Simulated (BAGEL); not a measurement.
**B2H4Cl2 (SMILES [BH2-]1[Cl+][BH2-][Cl+]1) at RI-MP2/def2-SVP (density fitting with qzvpp-jkfit)**

Aim: the energy change on altering one bond length of B2H4Cl2 at RI-MP2/def2-SVP (density fitting with qzvpp-jkfit), from 2 runs. 

Program for the calculation: BAGEL 1.2.2.

2 further runs of the same task are left out: 2 that didn't finish. Runs told in other sessions of the task aren't counted.

## (1) Starting point

B2H4Cl2 has 8 atoms, charge 0, and is taken as a singlet. As SMILES, `[BH2-]1[Cl+][BH2-][Cl+]1`. The coordinates come from a GFN2-xTB relaxation.

Bond lengths: B1–Cl2 1.891 Å, Cl2–B3 1.892 Å, B1–Cl4 1.891 Å, B3–Cl4 1.892 Å, B1–H5 1.178 Å, B1–H6 1.178 Å, B3–H7 1.178 Å, B3–H8 1.178 Å. Some angles: B1–Cl2–B3 86.0°, Cl2–B1–Cl4 94.0°, Cl2–B3–Cl4 94.0°, B1–Cl4–B3 86.0°, Cl2–B1–H5 110.7°, Cl2–B1–H6 110.7°, Cl4–B1–H5 110.8°, Cl4–B1–H6 110.7°, Cl2–B3–H7 110.7°, Cl2–B3–H8 110.7°.

## (2) A single-point energy at RI-MP2/def2-SVP (density fitting with qzvpp-jkfit)

mp2.json reads:

```json
{ "bagel" : [

{
  "title" : "molecule",
  "basis" : "svp",
  "df_basis" : "qzvpp-jkfit",
  "angstrom" : true,
  "geometry" : [
    { "atom" : "B", "xyz" : [      -0.350670,       1.158840,      -0.443780 ] },
    { "atom" : "Cl", "xyz" : [      -1.121800,      -0.030220,       0.808250 ] },
    { "atom" : "B", "xyz" : [       0.351220,      -1.159670,       0.443610 ] },
    { "atom" : "Cl", "xyz" : [       1.114490,       0.023940,      -0.819690 ] },
    { "atom" : "H", "xyz" : [      -1.043100,       1.274870,      -1.389840 ] },
    { "atom" : "H", "xyz" : [       0.012300,       2.145660,       0.087030 ] },
    { "atom" : "H", "xyz" : [       1.043490,      -1.259540,       1.391870 ] },
    { "atom" : "H", "xyz" : [      -0.005930,      -2.153880,      -0.077460 ] }
  ]
},

{
  "title" : "hf"
},

{
  "title" : "mp2",
  "ncore" : 12
}

]}
```

Launch:

```
BAGEL_NUM_THREADS=1 BAGEL mp2.json > mp2.out
```

Output:

```text
* using 1 threads per process

  ===============================================================
  ===============================================================

  *** Geometry ***

  { "atom" : "B", "xyz" : [     -0.662670,      2.189890,     -0.838623 ] },
  { "atom" : "Cl", "xyz" : [     -2.119895,     -0.057108,      1.527371 ] },
  { "atom" : "B", "xyz" : [      0.663710,     -2.191459,      0.838301 ] },
  { "atom" : "Cl", "xyz" : [      2.106081,      0.045240,     -1.548990 ] },
  { "atom" : "H", "xyz" : [     -1.971173,      2.409155,     -2.626417 ] },
  { "atom" : "H", "xyz" : [      0.023244,      4.054710,      0.164463 ] },
  { "atom" : "H", "xyz" : [      1.971910,     -2.380186,      2.630253 ] },
  { "atom" : "H", "xyz" : [     -0.011206,     -4.070243,     -0.146378 ] },

  Number of auxiliary basis functions:      478

  Since a DF basis is specified, we compute 2- and 3-index integrals:
    o Being stored without compression. Storage requirement is 0.027 GB

  Number of basis functions:       84
  Number of electrons      :       48

    * METHOD: MOLECULE                             0.44

  *** RHF ***

  === Nuclear Repulsion ===
   196.8636397515

      * DIIS with orbital gradients will be used.

  === RHF iteration (svp) ===
      0       -970.33587259          0.00772853           0.12
      1       -970.37738994          0.00191983           0.11
      2       -970.38074575          0.00048902           0.11
      3       -970.38091236          0.00010877           0.08
      4       -970.38092449          0.00002656           0.08
      5       -970.38092537          0.00000658           0.10
      6       -970.38092544          0.00000189           0.08
      7       -970.38092545          0.00000035           0.08
      8       -970.38092545          0.00000007           0.08
      9       -970.38092545          0.00000002           0.09
     10       -970.38092545          0.00000001           0.08
    * SCF iteration converged.

    * Permanent dipole moment:
           (    0.000350,     0.003274,     0.001503) a.u.

    * METHOD: HF                                   1.27

  *** RHF ***

  === Nuclear Repulsion ===
   196.8636397515

      * DIIS with orbital gradients will be used.

  === RHF iteration (svp) ===
      0       -970.38092545          0.00000000           0.08
    * SCF iteration converged.

    * Permanent dipole moment:
           (    0.000350,     0.003274,     0.001503) a.u.

  === DF-MP2 calculation ===

    * freezing 12 orbitals
    * 3-index integral transformation done
    * assembly done

      MP2 correlation energy:   -0.4727344896      0.04

      MP2 total energy:       -970.8536599356

    * METHOD: MP2                                  0.22

  ===============================================================
```

Wall time 2.2 s (1 thread of Intel Xeon Platinum 8259CL at 2.50GHz (Skylake/Cascade Lake), shared host); peak memory 0.12 GiB.

## (3) The distorted shape

job.json reads:

```json
{ "bagel" : [

{
  "title" : "molecule",
  "basis" : "svp",
  "df_basis" : "qzvpp-jkfit",
  "angstrom" : true,
  "geometry" : [
    { "atom" : "B", "xyz" : [   -0.142969,    1.124036,   -0.160000 ] },
    { "atom" : "Cl", "xyz" : [   -0.914099,   -0.065024,    1.092030 ] },
    { "atom" : "B", "xyz" : [    0.558921,   -1.194474,    0.727390 ] },
    { "atom" : "Cl", "xyz" : [    1.322191,   -0.010864,   -0.535910 ] },
    { "atom" : "H", "xyz" : [   -1.043100,    1.274870,   -1.389840 ] },
    { "atom" : "H", "xyz" : [    0.220001,    2.110856,    0.370810 ] },
    { "atom" : "H", "xyz" : [    1.251191,   -1.294344,    1.675650 ] },
    { "atom" : "H", "xyz" : [    0.201771,   -2.188684,    0.206320 ] }
  ]
},
{ "title" : "hf" },
{ "title" : "mp2", "ncore" : 12 }

]}
```

Launch:

```
BAGEL_NUM_THREADS=1 BAGEL job.json > job.out
```

Output:

```text
* using 1 threads per process

  ===============================================================
  ===============================================================

  *** Geometry ***

  { "atom" : "B", "xyz" : [     -0.270172,      2.124120,     -0.302356 ] },
  { "atom" : "Cl", "xyz" : [     -1.727397,     -0.122878,      2.063638 ] },
  { "atom" : "B", "xyz" : [      1.056208,     -2.257229,      1.374568 ] },
  { "atom" : "Cl", "xyz" : [      2.498579,     -0.020530,     -1.012723 ] },
  { "atom" : "H", "xyz" : [     -1.971173,      2.409155,     -2.626417 ] },
  { "atom" : "H", "xyz" : [      0.415742,      3.988940,      0.700729 ] },
  { "atom" : "H", "xyz" : [      2.364408,     -2.445956,      3.166520 ] },
  { "atom" : "H", "xyz" : [      0.381292,     -4.136013,      0.389888 ] },

  Number of auxiliary basis functions:      478

  Since a DF basis is specified, we compute 2- and 3-index integrals:
    o Being stored without compression. Storage requirement is 0.027 GB

  Number of basis functions:       84
  Number of electrons      :       48

    * METHOD: MOLECULE                             0.39

  *** RHF ***

  === Nuclear Repulsion ===
   195.5732751088

      * DIIS with orbital gradients will be used.

  === RHF iteration (svp) ===
      0       -970.30231499          0.00746255           0.09
      1       -970.34443882          0.00192916           0.08
      2       -970.34822902          0.00043170           0.08
      3       -970.34838306          0.00011288           0.08
      4       -970.34839779          0.00002650           0.08
      5       -970.34839886          0.00000663           0.09
      6       -970.34839893          0.00000201           0.08
      7       -970.34839894          0.00000037           0.08
      8       -970.34839894          0.00000009           0.08
      9       -970.34839894          0.00000003           0.08
     10       -970.34839894          0.00000001           0.09
    * SCF iteration converged.

    * Permanent dipole moment:
           (   -0.163278,     0.091385,    -0.220236) a.u.

    * METHOD: HF                                   1.13

  *** RHF ***

  === Nuclear Repulsion ===
   195.5732751088

      * DIIS with orbital gradients will be used.

  === RHF iteration (svp) ===
      0       -970.34839894          0.00000000           0.12
    * SCF iteration converged.

    * Permanent dipole moment:
           (   -0.163277,     0.091385,    -0.220235) a.u.

  === DF-MP2 calculation ===

    * freezing 12 orbitals
    * 3-index integral transformation done
    * assembly done

      MP2 correlation energy:   -0.4752199430      0.07

      MP2 total energy:       -970.8236188835

    * METHOD: MP2                                  0.31

  ===============================================================
```

Wall time 2.1 s (1 thread of Intel Xeon Platinum 8259CL at 2.50GHz (Skylake/Cascade Lake), shared host); peak memory 0.12 GiB.

## (4) Outcome

Level: RI-MP2/def2-SVP (density fitting with qzvpp-jkfit), 12 core orbitals frozen.

```
                                                         quantity          value
                                        first shape: total energy  -970.85366 Eh
        first shape: correlation energy (12 core orbitals frozen)     -472.7 mEh
                                    distorted shape: total energy  -970.82362 Eh
    distorted shape: correlation energy (12 core orbitals frozen)     -475.2 mEh
energy change with the B1–H5 bond stretched from 1.178 to 1.532 Å       0.817 eV
```

What this shows: With the B1–H5 bond stretched from 1.178 to 1.532 Å the energy rises by 0.82 eV (78.9 kJ/mol). The first shape isn't relaxed at this level, so the change isn't measured from a minimum.
